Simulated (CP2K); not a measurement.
# C2H5BO (SMILES B1CCO1) at GFN2-xTB

Aim: the vertical ionisation energy of C2H5BO at GFN2-xTB, from 2 runs. 

The calculation is run with CP2K 2026.2.

4 further runs of the same task are left out: 4 set aside as unsound or not needed.

## 1. The structure to begin with

C2H5BO: 9 atoms, total charge 0, spin state singlet. As SMILES, `B1CCO1`. Geometry: relaxed at PBE0-D4/def2-TZVP.

Bond lengths: B1–C2 1.580 Å, C2–C3 1.533 Å, B1–O4 1.364 Å, C3–O4 1.455 Å, B1–H5 1.195 Å, C2–H6 1.091 Å, C2–H7 1.091 Å, C3–H8 1.092 Å, C3–H9 1.092 Å. Some angles: B1–C2–C3 80.2°, C2–B1–O4 95.4°, C2–C3–O4 93.7°, B1–O4–C3 90.7°, B1–C2–H6 117.4°, B1–C2–H7 117.4°, C3–C2–H6 115.4°, C3–C2–H7 115.4°, C2–B1–H5 139.9°, O4–B1–H5 124.7°.

## 2. The energy at GFN2-xTB

Input file molecule.xyz:

```xyz
9

B     -0.402600     0.301700    -1.082000
C      0.506000     0.617000     0.171000
C     -0.098600    -0.719600     0.617700
O     -0.884800    -0.878500    -0.596200
H     -0.697000     0.772800    -2.139500
H      0.236300     1.479000     0.782200
H      1.586200     0.614100     0.021000
H     -0.757600    -0.681300     1.487200
H      0.600600    -1.551500     0.721500
```

Input file job.inp:

```
&GLOBAL
 PROJECT_NAME job
 RUN_TYPE ENERGY
 PRINT_LEVEL MEDIUM
&END GLOBAL

&FORCE_EVAL
 METHOD QUICKSTEP
 &DFT
  CHARGE 0
  MULTIPLICITY 1
  &QS
   METHOD XTB
   EPS_DEFAULT 1.0E-10
   &XTB
    GFN_TYPE TBLITE
    &TBLITE
     METHOD GFN2
    &END TBLITE
    CHECK_ATOMIC_CHARGES F
   &END XTB
  &END QS
  # isolated system
  &POISSON
   PERIODIC NONE
   POISSON_SOLVER ANALYTIC
  &END POISSON
  # self-consistent field
  &SCF
   SCF_GUESS ATOMIC
   EPS_SCF 1.0E-07
   MAX_SCF 150
   ADDED_MOS 2
   &DIAGONALIZATION
    ALGORITHM STANDARD
   &END DIAGONALIZATION
   &MIXING
    METHOD DIRECT_P_MIXING
    ALPHA 0.4
   &END MIXING
   &SMEAR ON
    METHOD FERMI_DIRAC
    ELECTRONIC_TEMPERATURE [K] 300
   &END SMEAR
  &END SCF
  # extra output
  &PRINT
   &MOMENTS
    PERIODIC F
    REFERENCE COM
    MAX_MOMENT 1
   &END MOMENTS
   &MO ON
    ENERGIES T
    OCCUPATION_NUMBERS T
    NDIGITS 6
    &EACH
     QS_SCF 0
    &END EACH
    ADD_LAST NUMERIC
   &END MO
   &HIRSHFELD OFF
   &END HIRSHFELD
  &END PRINT
 &END DFT
 &SUBSYS
  # box in angstrom
  &CELL
   ABC [angstrom] 12.5 13 13.6
   PERIODIC NONE
  &END CELL
  &TOPOLOGY
   COORD_FILE_NAME molecule.xyz
   COORD_FILE_FORMAT XYZ
   &CENTER_COORDINATES
   &END CENTER_COORDINATES
  &END TOPOLOGY
 &END SUBSYS
&END FORCE_EVAL
```

Run with:

```
$ OMP_NUM_THREADS=1 cp2k.psmp job.inp > job.out
```

The log of the run:

```text
CP2K| version string:                                       CP2K version 2026.2
[...]
 GLOBAL| Method name                                                        CP2K
[...]
 GLOBAL| Run type                                                         ENERGY
[...]
                             - Atoms:                                          9
[...]
                             - Spherical basis functions:                     21
[...]
 Number of electrons:                                                         22
[...]
  *** SCF run converged in    17 steps ***
[...]
  Fermi energy:                                                -0.24242356958564
[...]
 TB_DIPOLE| Moment [Debye]          0.91380663       0.81590938       0.69371825
 TB_DIPOLE| Derivative [a.u.]       0.00000000       0.00000000       0.00000000
[...]
 ENERGY| Total FORCE_EVAL ( QS ) energy [hartree]            -12.133140594709754
[...]
```

It took 0.22 s on 1 thread of Arm Neoverse V2, shared host.

## 3. The doublet cation

molecule.xyz is that of step 2.

Input file gas.inp:

```
&GLOBAL
  PROJECT_NAME gas
  RUN_TYPE ENERGY
  PRINT_LEVEL MEDIUM
&END GLOBAL

&FORCE_EVAL
  METHOD Quickstep
  &DFT
    CHARGE 1
    MULTIPLICITY 2
    SPIN_POLARIZED T
    ! Quickstep
    &QS
      METHOD XTB
      EPS_DEFAULT 1.0E-10
      &XTB
        GFN_TYPE TBLITE
        &TBLITE
          METHOD GFN2
        &END TBLITE
        CHECK_ATOMIC_CHARGES F
      &END XTB
    &END QS
    ! cluster boundary conditions
    &POISSON
      PERIODIC NONE
      POISSON_SOLVER ANALYTIC
    &END POISSON
    ! SCF settings
    &SCF
      SCF_GUESS ATOMIC
      EPS_SCF 1.0E-07
      MAX_SCF 150
      ADDED_MOS 2
      &DIAGONALIZATION
        ALGORITHM STANDARD
      &END DIAGONALIZATION
      &MIXING
        METHOD DIRECT_P_MIXING
        ALPHA 0.4
      &END MIXING
      &SMEAR ON
        METHOD FERMI_DIRAC
        ELECTRONIC_TEMPERATURE [K] 300
        FIXED_MAGNETIC_MOMENT 1.0
      &END SMEAR
    &END SCF
    &PRINT
      &MOMENTS
        PERIODIC F
        REFERENCE COM
        MAX_MOMENT 1
      &END MOMENTS
      &MO ON
        ENERGIES T
        OCCUPATION_NUMBERS T
        NDIGITS 6
        &EACH
          QS_SCF 0
        &END EACH
        ADD_LAST NUMERIC
      &END MO
      &HIRSHFELD OFF
      &END HIRSHFELD
    &END PRINT
  &END DFT
  &SUBSYS
    &CELL
      ABC 12.5 13 13.6
      PERIODIC NONE
    &END CELL
    &TOPOLOGY
      COORD_FILE_NAME molecule.xyz
      COORD_FILE_FORMAT XYZ
      &CENTER_COORDINATES
      &END CENTER_COORDINATES
    &END TOPOLOGY
  &END SUBSYS
&END FORCE_EVAL
```

Run with:

```
$ OMP_NUM_THREADS=1 cp2k.psmp -i gas.inp -o gas.out
```

The log of the run:

```text
CP2K| version string:                                       CP2K version 2026.2
[...]
 GLOBAL| Method name                                                        CP2K
[...]
 GLOBAL| Run type                                                         ENERGY
[...]
                             - Atoms:                                          9
[...]
                             - Spherical basis functions:                     21
[...]
 Number of electrons:                                                         11
[...]
  *** SCF run converged in    19 steps ***
[...]
  Fermi energy:                                                -0.59289018934395
[...]
 TB_DIPOLE| Moment [Debye]          1.68404940       2.49178314       0.15519191
 TB_DIPOLE| Derivative [a.u.]       0.00000000       0.00000000       0.00000000
[...]
 ENERGY| Total FORCE_EVAL ( QS ) energy [hartree]            -11.600391294550285
[...]
```

Wall time 0.24 s (1 thread of Arm Neoverse V2, shared host).

## 4. Summary of results

At GFN2-xTB:

```
                                                 quantity         value
                             singlet C2H5BO: total energy  -12.13314 Eh
singlet C2H5BO: dipole moment (from atomic charges alone)        1.41 D
                              singlet C2H5BO: HOMO energy     -11.00 eV
                              singlet C2H5BO: LUMO energy      -5.70 eV
                            singlet C2H5BO: HOMO–LUMO gap       5.30 eV
                        singlet C2H5BO: dispersion energy  -9.09 kJ/mol
                             doublet cation: total energy  -11.60039 Eh
       doublet cation: HOMO energy (highest over α and β)     -18.36 eV
        doublet cation: LUMO energy (lowest over α and β)     -17.97 eV
                        doublet cation: dispersion energy  -6.70 kJ/mol
       vertical ionisation energy (to the doublet cation)     14.497 eV
```

What this shows: The vertical ionisation energy comes to 14.50 eV (1399 kJ/mol). xTB total energies overstate such differences by several eV unless an empirical shift is taken off; none is applied here. The dipole (singlet C2H5BO) comes from point charges on the atoms alone, without atomic dipoles, so it is partial.
